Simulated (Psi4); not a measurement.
**SiHBrO (SMILES O[Si]Br) at HF/aug-cc-pVDZ**

Aim: the vertical singlet–triplet gap of SiHBrO at HF/aug-cc-pVDZ, from 2 runs. 

The calculation is run with Psi4 1.11.

## (1) The molecule

The species is SiHBrO (4 atoms), meant as a singlet with charge 0. As SMILES, `O[Si]Br`. Geometry: relaxed at PBE0-D4/def2-TZVP.

Bond lengths: O1–Si2 1.636 Å, Si2–Br3 2.289 Å, O1–H4 0.963 Å. Angles: O1–Si2–Br3 101.2°, Si2–O1–H4 120.7°.

## (2) Energy and gradient at HF/aug-cc-pVDZ

Contents of brhosi.inp:

```
memory 1600 mb

molecule {
  O     -1.67278557     0.87891162    -0.85888052
  Si    -1.11588328    -1.51102501     1.02007416
  Br     3.19855044    -1.37042939     1.30693459
  H     -0.30500180     1.88859229    -1.50648967
  units au
  symmetry c1
  no_reorient
  no_com
}

set globals {
  basis         aug-cc-pVDZ
  puream        true
  e_convergence 1e-09
  d_convergence 1e-08
  scf_type      pk
}

e_tot, wfn = gradient("hf", return_wfn=True)
oeprop(wfn, "DIPOLE", "MAYER_INDICES", "QUADRUPOLE", title="HF")
```

Launch:

```
psi4 -n 1 brhosi.inp brhosi.out
```

brhosi.out:

```text
[...]
  Running in c1 symmetry.
[...]
  Nuclear repulsion =  211.840014063699073
[...]
  Multiplicity = 1
[...]
  Nalpha       = 29
  Nbeta        = 29
[...]
    Number of basis functions: 95
[...]
   @RHF iter   1: -2936.66510420054328   -2.18276e+00   7.32158e-03 ADIIS/DIIS
[...]
   @RHF iter  12: -2936.84523269368037   -1.36424e-12   2.97429e-09 DIIS
[...]
    Orbital Energies [Eh]
    ---------------------
    Doubly Occupied:
       1A   -490.060094     2A    -68.872435     3A    -65.197189
       4A    -58.553423     5A    -58.552994     6A    -58.552815
       7A    -20.606722     8A     -9.848619     9A     -7.458911
      10A     -7.455074    11A     -7.454228    12A     -6.209930
      13A     -4.311984    14A     -4.311242    15A     -4.309949
      16A     -3.194813    17A     -3.193399    18A     -3.192400
      19A     -3.188397    20A     -3.188375    21A     -1.383712
      22A     -1.011480    23A     -0.774696    24A     -0.632454
      25A     -0.561011    26A     -0.529313    27A     -0.429098
      28A     -0.428152    29A     -0.366801
[...]
  @RHF Final Energy: -2936.84523269368037
   => Energetics <=
    Nuclear Repulsion Energy =            211.8400140636990727
    One-Electron Energy =               -4509.7110754818058922
    Two-Electron Energy =                1361.0258287244264466
    Total Energy =                      -2936.8452326936808277
[...]
  -Total Gradient:
     Atom            X                  Y                   Z
    ------   -----------------  -----------------  -----------------
       1       -0.013998070963    -0.021417108419     0.015110345594
       2        0.007916155613     0.012608707996    -0.008923187782
       3       -0.009043171655    -0.000678236053    -0.000306786946
       4        0.015125086638     0.009486636339    -0.005880370876
[...]
 Multipole Moments:
 ------------------------------------------------------------------------------------
     Multipole            Electronic (a.u.)      Nuclear  (a.u.)        Total (a.u.)
 ------------------------------------------------------------------------------------
 L = 1.  Multiply by 2.5417464519 to convert [e a0] to [Debye]
 Dipole X            :        -82.8409012           82.6396131           -0.2012881
 Dipole Y            :         60.4744717          -60.1994935            0.2749782
 Dipole Z            :        -51.8750716           51.6462151           -0.2288566
 Magnitude           :                                                    0.4104939
 L = 2.  Multiply by 1.3450342976 to convert [e a0^2] to [Debye ang]
 Quadrupole XX       :       -429.0917592          397.9868276          -31.1049316
 Quadrupole XY       :        143.3750104         -142.1506473            1.2243631
[...]
```

Run time: 1.7 min. Hardware: 1 thread of Intel Xeon Platinum 8259CL at 2.50GHz (Skylake/Cascade Lake), shared host; peak memory 0.56 GiB.

## (3) The triplet, same level

Contents of brhosi.in:

```
memory 1600 MB

molecule molecule1 {
  0 3
  O
  Si 1 1.635526
  Br 2 2.28935 1 101.23745
  H 1 0.962708 2 120.67058 3 0.01005
  symmetry c1
  no_reorient
  no_com
}

set {
  reference uhf
  puream true
  e_convergence 1e-09
  d_convergence 1e-08
  scf_type pk
  maxiter 200
}

e_tot, wfn = gradient('hf/aug-cc-pVDZ', return_wfn=True)
oeprop(wfn, 'MAYER_INDICES', 'DIPOLE', 'LOWDIN_CHARGES')
```

Launch:

```
psi4 brhosi.in brhosi.out -n 1
```

brhosi.out:

```text
[...]
  Running in c1 symmetry.
[...]
  Nuclear repulsion =  211.840037672564478
[...]
  Multiplicity = 3
[...]
  Nalpha       = 30
  Nbeta        = 28
[...]
    Number of basis functions: 95
[...]
   @UHF iter   1: -2936.56960729139109   -2.08726e+00   7.37228e-03 DIIS/ADIIS
[...]
   @UHF iter  15: -2936.76836376293841   -7.27596e-12   6.94309e-09 DIIS
[...]
   @S^2 Observed:                2.006346102E+00
[...]
    Orbital Energies [Eh]
    ---------------------
    Alpha Occupied:
       1A   -490.073301     2A    -68.886487     3A    -65.209558
       4A    -58.566918     5A    -58.565258     6A    -58.565054
       7A    -20.592941     8A     -9.860976     9A     -7.474091
      10A     -7.465879    11A     -7.465794    12A     -6.227613
      13A     -4.337896    14A     -4.332977    15A     -4.328151
      16A     -3.208967    17A     -3.206224    18A     -3.205989
      19A     -3.198202    20A     -3.198162    21A     -1.377966
      22A     -1.025149    23A     -0.783552    24A     -0.641560
      25A     -0.578777    26A     -0.557748    27A     -0.452552
      28A     -0.448120    29A     -0.429078    30A     -0.289482
    Alpha Virtual:
[...]
  @UHF Final Energy: -2936.76836376293841
   => Energetics <=
    Nuclear Repulsion Energy =            211.8400376725644776
    One-Electron Energy =               -4509.2058153818152277
    Two-Electron Energy =                1360.5974139463119172
    Total Energy =                      -2936.7683637629384066
  UHF NO Occupations:
  HONO-2 :   28  A 1.9980548
  HONO-1 :   29  A 1.0000000
[...]
  -Total Gradient:
     Atom            X                  Y                   Z
    ------   -----------------  -----------------  -----------------
       1        0.000001225337     0.000444788680     0.036588378478
       2        0.000001237171     0.024016351979    -0.011635781509
       3       -0.000000446068    -0.006066614602    -0.010598282409
       4       -0.000002016441    -0.018394526152    -0.014354314569
[...]
 Multipole Moments:
 ------------------------------------------------------------------------------------
     Multipole            Electronic (a.u.)      Nuclear  (a.u.)        Total (a.u.)
 ------------------------------------------------------------------------------------
 L = 1.  Multiply by 2.5417464519 to convert [e a0] to [Debye]
 Dipole X            :          0.0000648           -0.0001450           -0.0000801
 Dipole Y            :         -7.1603598            7.4216220            0.2612622
 Dipole Z            :          5.2217712           -5.3450119           -0.1232407
 Magnitude           :                                                    0.2888706
[...]
```

It took 1.7 min on 1 thread of Intel Xeon Platinum 8259CL at 2.50GHz (Skylake/Cascade Lake), shared host; peak memory 0.57 GiB.

## (4) What came out

Level: HF/aug-cc-pVDZ.

| quantity | value |
| --- | --- |
| singlet: total energy | -2936.84523 Eh |
| singlet: dipole moment | 1.04 D |
| singlet: HOMO energy | -9.98 eV |
| singlet: LUMO energy | 0.60 eV |
| singlet: HOMO–LUMO gap | 10.58 eV |
| singlet: largest force on an atom | 1.528 eV/Å |
| triplet: total energy | -2936.76836 Eh |
| triplet: dipole moment | 0.73 D |
| triplet: HOMO energy (highest over α and β) | -7.88 eV |
| triplet: LUMO energy (lowest over α and β) | -1.00 eV |
| triplet: ⟨S²⟩ | 2.006 |
| triplet: largest force on an atom | 1.882 eV/Å |
| vertical energy of the triplet above the singlet | 2.092 eV |

What this shows: At this shape the triplet lies 2.09 eV (202 kJ/mol) above the singlet. The largest force (singlet) is 1.53 eV/Å: the shape isn't a stationary point for this species at this level.
